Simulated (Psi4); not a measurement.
# H2Se (SMILES [SeH2]): MP2.5/cc-pVTZ (density fitting, density fitting for correlation)

What is the vertical ionisation energy of H2Se at MP2.5/cc-pVTZ (density fitting, density fitting for correlation)? 

The results are computed with Psi4 1.11.

1 further run of the same task is left out (set aside as unsound or not needed).

## Step 1: Starting point

The species is H2Se (3 atoms), meant as a singlet with charge 0. SMILES: `[SeH2]`. The shape comes from GFN2-xTB, which is rough for such elements, and wasn't checked as a minimum.

Bond lengths: Se1–H2 1.438 Å, Se1–H3 1.438 Å. Angles: H2–Se1–H3 91.2°.

## Step 2: A single-point energy at MP2.5/cc-pVTZ (density fitting, density fitting for correlation)

input.in reads:

```
memory 1600 MB

molecule {
  Se     0.549910    -0.269430     0.274820
  H      0.044450     1.070610     0.141020
  H     -0.594360    -0.801190    -0.415830
  symmetry c1
  no_reorient
  no_com
}

set globals {
  basis cc-pVTZ
  scf_type disk_df
  freeze_core true
  mp_type df
}

e_tot = energy('mp2.5')
print_variables()
```

Started as:

```sh
$ psi4 input.in input.out -n 1
```

input.out:

```text
[...]
  Running in c1 symmetry.
[...]
  Nuclear repulsion =   25.273568766473524
[...]
  Multiplicity = 1
[...]
  Nalpha       = 18
  Nbeta        = 18
[...]
    Number of basis functions: 71
[...]
   @DF-RHF iter   1: -2400.57377489745659   -2.47743e+00   2.00591e-02 ADIIS/DIIS
[...]
   @DF-RHF iter  10: -2401.04835400923002   -4.09273e-12   4.06084e-09 DIIS
[...]
    Orbital Energies [Eh]
    ---------------------
    Doubly Occupied:
       1A   -460.837225     2A    -60.640291     3A    -54.241135
       4A    -54.240620     5A    -54.239927     6A     -8.906827
       7A     -6.641257     8A     -6.638506     9A     -6.633823
      10A     -2.632629    11A     -2.630462    12A     -2.624474
      13A     -2.621146    14A     -2.620757    15A     -0.935055
      16A     -0.560130    17A     -0.479102    18A     -0.359400
[...]
  @DF-RHF Final Energy: -2401.04835400923002
   => Energetics <=
    Nuclear Repulsion Energy =             25.2735687664735238
    One-Electron Energy =               -3395.6783137394577352
    Two-Electron Energy =                 969.3563909637546203
    Total Energy =                      -2401.0483540092295698
[...]
 Multipole Moments:
 ------------------------------------------------------------------------------------
     Multipole            Electronic (a.u.)      Nuclear  (a.u.)        Total (a.u.)
 ------------------------------------------------------------------------------------
 L = 1.  Multiply by 2.5417464519 to convert [e a0] to [Debye]
 Dipole X            :        -34.5705627           34.2929167           -0.2776460
 Dipole Y            :         16.9379670          -16.8019329            0.1360341
 Dipole Z            :        -17.2768114           17.1380585           -0.1387529
 Magnitude           :                                                    0.3388878
[...]
	DF-MP2 Total Energy (a.u.)         : -2401.28487258946279
[...]
	DF-MP3 Total Energy (a.u.)         : -2401.30018948454472
[...]
```

Run time: 3.6 s. Hardware: 1 thread of Intel Xeon 6975P-C (Granite Rapids), shared host; peak memory 0.81 GiB.

## Step 3: The doublet cation, same level

calc.in reads:

```
memory 1600 mb

molecule molecule1 {
  1 2
  Se     1.03917929    -0.50914891     0.51933453
  H      0.08399833     2.02315969     0.26648918
  H     -1.12317762    -1.51402967    -0.78580481
  units au
  symmetry c1
  no_reorient
  no_com
}

set globals {
  basis cc-pVTZ
  reference uhf
  scf_type disk_df
  freeze_core true
  mp_type df
}

E = energy("mp2.5")
```

Started as:

```sh
$ psi4 calc.in calc.out -n 1
```

calc.out:

```text
[...]
  Running in c1 symmetry.
[...]
  Nuclear repulsion =   25.273568808269982
[...]
  Multiplicity = 2
[...]
  Nalpha       = 18
  Nbeta        = 17
[...]
    Number of basis functions: 71
[...]
   @DF-UHF iter   1: -2400.40520224751981   -2.30886e+00   1.80105e-02 ADIIS/DIIS
[...]
   @DF-UHF iter  12: -2400.72654713792099   -8.64020e-12   6.00888e-09 DIIS
[...]
   @S^2 Observed:                7.632847845E-01
[...]
    Orbital Energies [Eh]
    ---------------------
    Alpha Occupied:
       1A   -461.200221     2A    -61.000301     3A    -54.605075
       4A    -54.599928     5A    -54.599240     6A     -9.268840
       7A     -7.009808     8A     -6.996549     9A     -6.993172
      10A     -2.991147    11A     -2.989415    12A     -2.985746
      13A     -2.982613    14A     -2.979772    15A     -1.294401
      16A     -0.867289    17A     -0.796031    18A     -0.746714
    Alpha Virtual:
      19A     -0.130207    20A     -0.110744    21A      0.048169
      22A      0.053087    23A      0.083773    24A      0.104840
      25A      0.131071    26A      0.137007    27A      0.137868
[...]
  @DF-UHF Final Energy: -2400.72654713792099
   => Energetics <=
    Nuclear Repulsion Energy =             25.2735688082699816
    One-Electron Energy =               -3383.1307567275034671
    Two-Electron Energy =                 957.1306407813131045
    Total Energy =                      -2400.7265471379205337
  UHF NO Occupations:
  HONO-2 :   16  A 1.9989931
  HONO-1 :   17  A 1.9948925
[...]
 Multipole Moments:
 ------------------------------------------------------------------------------------
     Multipole            Electronic (a.u.)      Nuclear  (a.u.)        Total (a.u.)
 ------------------------------------------------------------------------------------
 L = 1.  Multiply by 2.5417464519 to convert [e a0] to [Debye]
 Dipole X            :        -33.7930327           34.2929166            0.4998839
 Dipole Y            :         16.5570099          -16.8019329           -0.2449230
 Dipole Z            :        -16.8882359           17.1380584            0.2498225
 Magnitude           :                                                    0.6101495
[...]
	DF-SCS-MP2 Total Energy (a.u.)     : -2400.92133342975967
	DF-SOS-MP2 Total Energy (a.u.)     : -2400.91930514472870
	DF-SCS(N)-MP2 Total Energy (a.u.)  : -2400.81554588872723
[...]
	DF-MP2 Total Energy (a.u.)         : -2400.92538999982207
[...]
	DF-MP3 Total Energy (a.u.)         : -2400.94132422244184
[...]
```

Wall time 4.8 s (1 thread of Intel Xeon 6975P-C (Granite Rapids), shared host); peak memory 0.81 GiB.

## Step 4: What came out

At MP2.5/cc-pVTZ (density fitting, density fitting for correlation), 9 core orbitals frozen:

| quantity | value |
| --- | --- |
| singlet H2Se: total energy | -2401.29253 Eh |
| singlet H2Se: HOMO energy (Hartree–Fock orbitals) | -9.78 eV |
| singlet H2Se: LUMO energy (Hartree–Fock orbitals) | 3.44 eV |
| singlet H2Se: HOMO–LUMO gap (Hartree–Fock orbitals) | 13.22 eV |
| singlet H2Se: correlation energy (9 core orbitals frozen) | -244.2 mEh |
| doublet cation: total energy | -2400.93336 Eh |
| doublet cation: HOMO energy (Hartree–Fock orbitals) (highest over α and β) | -20.32 eV |
| doublet cation: LUMO energy (Hartree–Fock orbitals) (lowest over α and β) | -7.88 eV |
| doublet cation: correlation energy (9 core orbitals frozen) | -206.8 mEh |
| doublet cation: ⟨S²⟩ of the reference determinant | 0.763 |
| vertical ionisation energy (to the doublet cation) | 9.774 eV |

**Reading.** The vertical ionisation energy comes to 9.77 eV (225 kcal/mol).
